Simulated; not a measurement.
# YbAuS3: from a guess to a relaxed structure

Aim: relax a trial structure of YbAuS3 and see where it ends.

Program: an electronic-structure code. Level of theory: DFT PBE, scalar-relativistic, plane waves, PAW. These are calculated values, not measurements.

**1. The structure to begin with**

It takes space group Pm-3m (No. 221, cubic). Conventional cell: a = 5.033 Å, b = 5.033 Å, c = 5.033 Å, α = 90.00°, β = 90.00°, γ = 90.00°. Yb (site symmetry m-3m) is surrounded by 6 S at 2.52 Å. Around S (site symmetry 4/mmm) lie 2 Yb at 2.52 Å and 4 Au at 3.56 Å. Au (site symmetry m-3m) is surrounded by 12 S at 3.56 Å.

Structure file:

```xyz
5
Lattice="5.0330 0.0000 0.0000 0.0000 5.0330 0.0000 0.0000 0.0000 5.0330" Properties=species:S:1:pos:R:3 pbc="T T T"
Yb    2.5165    2.5165    2.5165
S     0.0000    2.5165    2.5165
S     2.5165    0.0000    2.5165
S     2.5165    2.5165    0.0000
Au    0.0000    0.0000    0.0000
```

Recipe of the guess: random cell by space group and Wyckoff sites (Pm-3m, No. 221). Its size is a rough estimate.

**2. The guess as it stands, on a coarse mesh**

Contents of input.yaml:

```yaml
crystal:
  lattice:
    - [5.03303545, 0.0, 0.0]
    - [0.0, 5.03303545, 0.0]
    - [0.0, 0.0, 5.03303545]
  atoms:
    - { symbol: Yb, position: [0.5, 0.5, 0.5], spin: 1.0 }
    - { symbol: S, position: [0.0, 0.5, 0.5] }
    - { symbol: S, position: [0.5, 0.0, 0.5] }
    - { symbol: S, position: [0.5, 0.5, 0.0] }
    - { symbol: Au, position: [0.0, 0.0, 0.0] }
basis:
  ecutwfc: 420
kpoints:
  mp_grid: { grid: [4, 4, 4] }
hamiltonian:
  xc: pbe
scf:
  occupations: { method: gaussian, width: 0.1 }
  lower_state_search: "off"
output:
  forces: true
  stress: true
  eigenvalues: true
  populations: true
magnetization:
  spin_polarized: true
```

On the command line:

```console
$ dft run input.yaml --threads 1 --pin off --max-ram 2560MiB --backend cpu --events-out ev --progress --plain --runs-dir out
```

Standard output (excerpt; [...] marks lines left out):

```text
[...]
SCF converged after 27 iterations
Magnetization: 2.2034 μB (31.6017 up, 29.3983 down)
Absolute magnetization: 2.3316 μB (∫|ρ↑−ρ↓|, with the PAW one-centre terms)
Spin contamination: 0.0152 ħ² per cell (⟨S²⟩ above its minimum at these occupations)
Per-site moments (μB) at R_I (Å): [(0.4877795091975567, 1.0380635615625), (0.41777989567999424, 1.0380635615625), (0.4177798956799939, 1.0380635615625), (0.41777989567999374, 1.0380635615625), (0.029205949176081925, 1.4680435673670058)]
Free energy (F): -29649.715237 eV
[...]
E sigma→0 (E₀):  -29649.704828 eV
Entropy (-TS):   -0.020818 eV (-4.164 meV/atom)
Fermi energy:    6.576467 eV
[...]
--- Forces (eV/Å), atoms counted from 1 ---
  atom   1  Yb     0.00000000     0.00000000     0.00000000
  atom   2  S      0.00000000     0.00000000     0.00000000
  atom   3  S     -0.00000000    -0.00000000    -0.00000000
  atom   4  S     -0.00000000    -0.00000000    -0.00000000
  atom   5  Au     0.00000000     0.00000000     0.00000000
[...]
--- Stress (GPa, compression-positive) ---
        2.032636       0.000000       0.000000
        0.000000       2.032636       0.000000
        0.000000       0.000000       2.032636
  P = ⅓ Tr σ = 2.0326 GPa (20.326 kbar)
--- Band table (eV; the first three rows and the last of 20) ---
[...]
--- Löwdin populations: 5 sites ---
  site symbol       q [e]    m [muB]
     0     Yb     24.3737     0.3577
     1      S      6.0179     0.6139
     2      S      6.0179     0.6139
     3      S      6.0179     0.6139
     4     Au     18.4302     0.0031
  spilling = 0.002332 (of n_electrons = 61.000000)
```

Wall time 10 s (1 thread of Intel Xeon Platinum 8488C (Sapphire Rapids), shared host); peak memory 0.49 GiB.

By site:

| atom | moment in the atom's sphere (μB) | Löwdin electrons |
| --- | --- | --- |
| Yb1 | 0.49 | 24.37 |
| S2 | 0.42 | 6.02 |
| S3 | 0.42 | 6.02 |
| S4 | 0.42 | 6.02 |
| Au5 | 0.03 | 18.43 |

From the probe: pressure 2.0 GPa, largest force 0.00 eV/Å, gap on this mesh none (metal). A cheap, loose relaxation comes first.

**3. Rough relaxation on the coarse mesh**

input.yaml: that of step 2 with these lines changed.

```diff
@@ -27 +27,6 @@
   spin_polarized: true
+relax:
+  adjacent_minimum: "off"
+  f_tol: 0.04
+  max_steps: 70
+  cell: { stress_tol: 0.4 }
```

On the command line:

```console
$ dft run input.yaml --threads 1 --pin off --max-ram 2560MiB --backend cpu --events-out ev --progress --plain --runs-dir out
```

Standard output (excerpt; [...] marks lines left out):

```text
Warning: RAYON_NUM_THREADS=1 ignored (pool sized by the plan → 1); use --threads N
Yb: projections on atomic orbitals take those of the free atom [Kr 4d10] 4f14 5s2 5p6 5d0 6s2, of charge +0.00 (hamiltonian.pseudopotentials.projection_atoms); the dataset's partial waves leave at most 1.5e-4 of an orbital's norm unspanned inside its sphere
[...]
Pseudopotentials: kind: paw
Pseudopotential: Yb, paw, valence charge 24, recommended cutoff 420 eV (normal), Yb.paw
Pseudopotential: S, paw, valence charge 6, recommended cutoff 420 eV (normal), S.paw
Pseudopotential: Au, paw, valence charge 19, recommended cutoff 420 eV (normal), Au.paw
Functional definition: PBE
[...]
Crystal: 5 atoms, lattice volume = 127.494 Å³
Basis set: ecut = 420 eV, 2517 PW (Γ), exchange–correlation on 72×72×72 points (8 copies of the dense FFT grid, shifted against one another)
[...]
--- Relaxed structure (2 steps of the walk, 2 accepted, 1 SCFs on fresh bases) ---
  F+E_penalty+E_count = -29649.75115040 eV   max|allowed force component| = 1.444e-29 eV/Å   (the final SCF, on the basis selected at the relaxed cell)
  cell:  # Å, volume = 132.3767 Å³
    - [5.096482559715445, -3.009265538105056e-36, -5.1358131850326295e-34]
    - [-3.009265538105056e-36, 5.0964825597154455, 0.0]
    - [-5.1358131850326295e-34, 0.0, 5.096482559715445]
  atoms:
    - { symbol: Yb, position: [0.5, 0.5, 0.5] }
    - { symbol: S, position: [-3.9860180706721875e-37, 0.5, 0.5] }
    - { symbol: S, position: [0.5, -3.986018070672184e-37, 0.5] }
    - { symbol: S, position: [0.5, 0.5, 3.986018070671653e-38] }
    - { symbol: Au, position: [9.167841562546023e-36, 1.9930090353360917e-37, -1.3552461440285426e-36] }
--- Löwdin populations: 5 sites ---
  site symbol       q [e]    m [muB]
     0     Yb     24.3096     0.3583
     1      S      6.0374     0.6586
     2      S      6.0374     0.6586
     3      S      6.0374     0.6586
     4     Au     18.4406    -0.0079
  spilling = 0.002252 (of n_electrons = 61.000000)
```

It took 25 s on 1 thread of Intel Xeon Platinum 8488C (Sapphire Rapids), shared host; peak memory 0.52 GiB.

Step by step:

```csv
step,energy from step 1 (eV/cell),largest force component (eV/Å),pressure (GPa),volume (Å³)
1,0.0000,0.0000,2.03,127.49
2,-0.0356,0.0000,0.39,132.38
3,-0.0359,0.0000,0.39,132.38
```

Step 1 is the start. Step 3 repeats the geometry before it on a plane-wave basis chosen anew for that cell, so its energy need not be comparable with the rows above.

|  | before | after | change |
| --- | --- | --- | --- |
| a (Å) | 5.033 | 5.096 | +1.3 % |
| b (Å) | 5.033 | 5.096 | +1.3 % |
| c (Å) | 5.033 | 5.096 | +1.3 % |
| volume (Å³/atom) | 25.50 | 26.48 | +3.8 % |
| shortest distance (Å) | 2.517 | 2.548 | +1.3 % |
| space group (0.01 Å) | Pm-3m | Pm-3m | same |

The run keeps the 48 symmetry operations of the start, so it could not have lowered the symmetry.

By site:

| atom | moment in the atom's sphere (μB) | Löwdin electrons |
| --- | --- | --- |
| Yb1 | 0.49 | 24.31 |
| S2 | 0.45 | 6.04 |
| S3 | 0.45 | 6.04 |
| S4 | 0.45 | 6.04 |
| Au5 | 0.02 | 18.44 |

**4. Final relaxation**

The end of the coarse run is made exact in the group found at a tolerance of 0.06 Å and reduced to its primitive cell.

Contents of input.yaml:

```yaml
crystal:
  lattice:
    - [5.0964825597, 0.0, 0.0]
    - [0.0, 5.0964825597, 0.0]
    - [0.0, 0.0, 5.0964825597]
  atoms:
    - { symbol: Yb, position: [0.5, 0.5, 0.5], spin: 0.54 }
    - { symbol: S, position: [0.0, 0.5, 0.5], spin: 0.5 }
    - { symbol: S, position: [0.5, 0.0, 0.5], spin: 0.5 }
    - { symbol: S, position: [0.5, 0.5, 0.0], spin: 0.5 }
    - { symbol: Au, position: [0.0, 0.0, 0.0] }
basis:
  ecutwfc: 420
kpoints:
  mp_grid: { grid: [8, 8, 8] }
hamiltonian:
  xc: pbe
scf:
  occupations: { method: gaussian, width: 0.1 }
output:
  forces: true
  stress: true
  eigenvalues: true
  populations: true
magnetization:
  spin_polarized: true
relax:
  adjacent_minimum: "off"
  f_tol: 0.01
  max_steps: 80
  cell: { stress_tol: 0.05 }
```

On the command line:

```console
$ dft run input.yaml --threads 1 --pin off --max-ram 2560MiB --backend cpu --events-out ev --progress --plain --runs-dir out
```

Standard output (excerpt; [...] marks lines left out):

```text
Warning: RAYON_NUM_THREADS=1 ignored (pool sized by the plan → 1); use --threads N
Yb: projections on atomic orbitals take those of the free atom [Kr 4d10] 4f14 5s2 5p6 5d0 6s2, of charge +0.00 (hamiltonian.pseudopotentials.projection_atoms); the dataset's partial waves leave at most 1.5e-4 of an orbital's norm unspanned inside its sphere
[...]
[... 5 set-up lines as earlier in the session ...]
[...]
Crystal: 5 atoms, lattice volume = 132.377 Å³
Basis set: ecut = 420 eV, 2553 PW (Γ), exchange–correlation on 72×72×72 points (8 copies of the dense FFT grid, shifted against one another)
[...]
--- Relaxed structure (3 steps of the walk, 3 accepted, 1 SCFs on fresh bases) ---
  F+E_penalty+E_count = -29649.71307420 eV   max|allowed force component| = 1.350e-29 eV/Å   (the final SCF, on the basis selected at the relaxed cell)
  cell:  # Å, volume = 134.7201 Å³
    - [5.1263805364671455, -3.0493890786131237e-34, 9.62964972193618e-35]
    - [-3.0493890786131237e-34, 5.1263805364671455, 0.0]
    - [9.62964972193618e-35, 0.0, 5.1263805364671455]
  atoms:
    - { symbol: Yb, position: [0.5, 0.5, 0.5] }
    - { symbol: S, position: [2.125653489537672e-36, 0.5, 0.5] }
    - { symbol: S, position: [0.5, -7.134716573726496e-37, 0.5] }
    - { symbol: S, position: [0.5, 0.5, -1.0825087215938902e-37] }
    - { symbol: Au, position: [-2.8932505829275847e-36, 1.722172966266863e-37, 3.345936048646232e-37] }
--- Löwdin populations: 5 sites ---
  site symbol       q [e]    m [muB]
     0     Yb     24.2707     0.4179
     1      S      6.0478     0.7427
     2      S      6.0478     0.7427
     3      S      6.0478     0.7427
     4     Au     18.4497    -0.0160
  spilling = 0.002235 (of n_electrons = 61.000000)
```

Run time: 90 s. Hardware: 1 thread of Intel Xeon Platinum 8488C (Sapphire Rapids), shared host; peak memory 0.67 GiB.

The steps of the relaxation:

```csv
step,E - E(step 1) (eV/cell),largest force component (eV/Å),pressure (GPa),volume (Å³)
1,0.0000,0.0000,0.64,132.38
2,-0.0042,0.0000,0.16,134.12
3,-0.0045,0.0000,0.00,134.72
4,-0.0047,0.0000,0.00,134.72
```

Step 1 is the start. Step 4 repeats the geometry before it on a plane-wave basis chosen anew for that cell, so its energy need not be comparable with the rows above.

|  | before | after | change |
| --- | --- | --- | --- |
| a (Å) | 5.096 | 5.126 | +0.6 % |
| b (Å) | 5.096 | 5.126 | +0.6 % |
| c (Å) | 5.096 | 5.126 | +0.6 % |
| volume (Å³/atom) | 26.48 | 26.94 | +1.8 % |
| shortest distance (Å) | 2.548 | 2.563 | +0.6 % |
| space group (0.01 Å) | Pm-3m | Pm-3m | same |

The run keeps the 48 symmetry operations of the start, so it could not have lowered the symmetry.

By site:

```
atom  moment in the atom's sphere (μB)  Löwdin electrons
 Yb1                              0.57             24.27
  S2                              0.51              6.05
  S3                              0.51              6.05
  S4                              0.51              6.05
 Au5                              0.02             18.45
```

**5. A run with other settings**

Contents of input.yaml:

```yaml
crystal:
  lattice:
    - [5.1263805365, 0.0, 0.0]
    - [0.0, 5.1263805365, 0.0]
    - [0.0, 0.0, 5.1263805365]
  atoms:
    - { symbol: Yb, position: [0.5, 0.5, 0.5], spin: 0.54 }
    - { symbol: S, position: [0.0, 0.5, 0.5], spin: 0.5 }
    - { symbol: S, position: [0.5, 0.0, 0.5], spin: 0.5 }
    - { symbol: S, position: [0.5, 0.5, 0.0], spin: 0.5 }
    - { symbol: Au, position: [0.0, 0.0, 0.0] }
basis:
  ecutwfc: 420
kpoints:
  mp_grid: { grid: [8, 7, 9] }
hamiltonian:
  xc: pbe
scf:
  occupations: { method: gaussian, width: 0.1 }
  max_iter: 50
output:
  forces: true
  eigenvalues: true
  stress: true
magnetization:
  spin_polarized: true
```

On the command line:

```console
$ dft run input.yaml --threads 1 --pin off --max-ram 2560MiB --backend cpu --events-out ev --progress --plain --runs-dir out
```

Standard output (excerpt; [...] marks lines left out):

```text
Warning: crystal.symmetry: narrowed to the stabiliser of the k-point mesh — unitary ops 48 → 8; excluded 40 operations that carry a point of the 8×7×9 mesh (shift [0, 0, 0]) off the mesh (the run samples exactly the mesh kpoints.mp_grid names, as under crystal.symmetry.detect: false, and [...]
Warning: RAYON_NUM_THREADS=1 ignored (pool sized by the plan → 1); use --threads N
[...]
[... 5 set-up lines as earlier in the session ...]
[...]
Crystal: 5 atoms, lattice volume = 134.720 Å³
Basis set: ecut = 420 eV, 2601 PW (Γ), exchange–correlation on 72×72×72 points (8 copies of the dense FFT grid, shifted against one another)
Bands: 38, of which v1, the nominal top of the filled ones, is band 31 counted from 1 (30 counted from 0)
Symmetry: 8 space group operations
[...]
SCF converged after 15 iterations
Magnetization: 2.6242 μB (31.8121 up, 29.1879 down)
Absolute magnetization: 2.7952 μB (∫|ρ↑−ρ↓|, with the PAW one-centre terms)
Spin contamination: 0.0272 ħ² per cell (⟨S²⟩ above its minimum at these occupations)
Per-site moments (μB) at R_I (Å): [(0.5729041870770495, 1.0573159856531251), (0.5134930325679886, 1.0573159856531251), (0.5146722344217022, 1.0573159856531251), (0.511464009969692, 1.0573159856531251), (0.014943914921519716, 1.4952706066245263)]
Free energy (F): -29649.713980 eV
[...]
E sigma→0 (E₀):  -29649.700525 eV
Entropy (-TS):   -0.026910 eV (-5.382 meV/atom)
Fermi energy:    5.828909 eV
[...]
--- Forces (eV/Å), atoms counted from 1 ---
  atom   1  Yb     0.00000000     0.00000000     0.00000000
  atom   2  S      0.00000000     0.00000000     0.00000000
  atom   3  S      0.00000000     0.00000000     0.00000000
  atom   4  S      0.00000000     0.00000000     0.00000000
  atom   5  Au     0.00000000     0.00000000     0.00000000
[...]
--- Stress (GPa, compression-positive) ---
        0.011223       0.000000       0.000000
        0.000000      -0.041510       0.000000
        0.000000       0.000000       0.011121
  P = ⅓ Tr σ = -0.0064 GPa (-0.064 kbar)
--- Band table (eV; the first three rows and the last of 200) ---
[...]
```

Wall time 67 s (1 thread of Intel Xeon Platinum 8488C (Sapphire Rapids), shared host); peak memory 0.95 GiB.

**6. Checking the result**

The run converged and reported no error, with warnings (symmetry narrowed by mesh). Its log warns: «crystal.symmetry: narrowed to the stabiliser of the k-point mesh — unitary ops 48 → 8; excluded 40 operations that carry a point of the 8×7×9 mesh (shift [0, 0 ...»

The suspect setting: kpoints.mp_grid.grid is [8, 7, 9]. What could go wrong: uneven k-mesh. No harm here: the energy lies within 1 meV an atom of the sound run's.

The way back: set kpoints.mp_grid.grid to [8, 8, 8].

| run | ending | energy change | pressure (GPa) | gap (eV) | abs. moment (μB) | force (eV/Å) | cycles | time |
| --- | --- | --- | --- | --- | --- | --- | --- | --- |
| step 4 | converged | 0 | 0.0 | 0.00 | 2.80 | 0.00 | - | 90 s |
| altered | converged | -0.2 meV/atom | 0.0 | 0.00 | 2.80 | 0.00 | 15 | 67 s |

Changing the k-point mesh leaves the energy as it was (-0.2 meV/atom).

**7. What came out**

```
                              quantity                                                                      value
symmetry at the end (tolerance 0.05 Å)                                                space group Pm-3m (No. 221)
                     conventional cell  a = 5.126 Å, b = 5.126 Å, c = 5.126 Å, α = 90.00°, β = 90.00°, γ = 90.00°
                                volume                                                              26.94 Å³/atom
              energy over the elements                                                              +0.17 eV/atom
                       gap on the mesh                                                               none (metal)
                          total moment                                                               2.63 μB/cell
```

What this shows: The space group Pm-3m (No. 221) is kept, and the volume per atom grows by 5.7 % from the first guess. The formation energy is positive, so the separate elements lie lower. No finished test with a distortion of lower symmetry is shown, so the end may be a saddle point. Spin-orbit coupling is left out for Au, Yb. Where the f shell of Ce or Yb is open, it has no Hubbard U here, which places its levels poorly. Other magnetic orders were not searched.
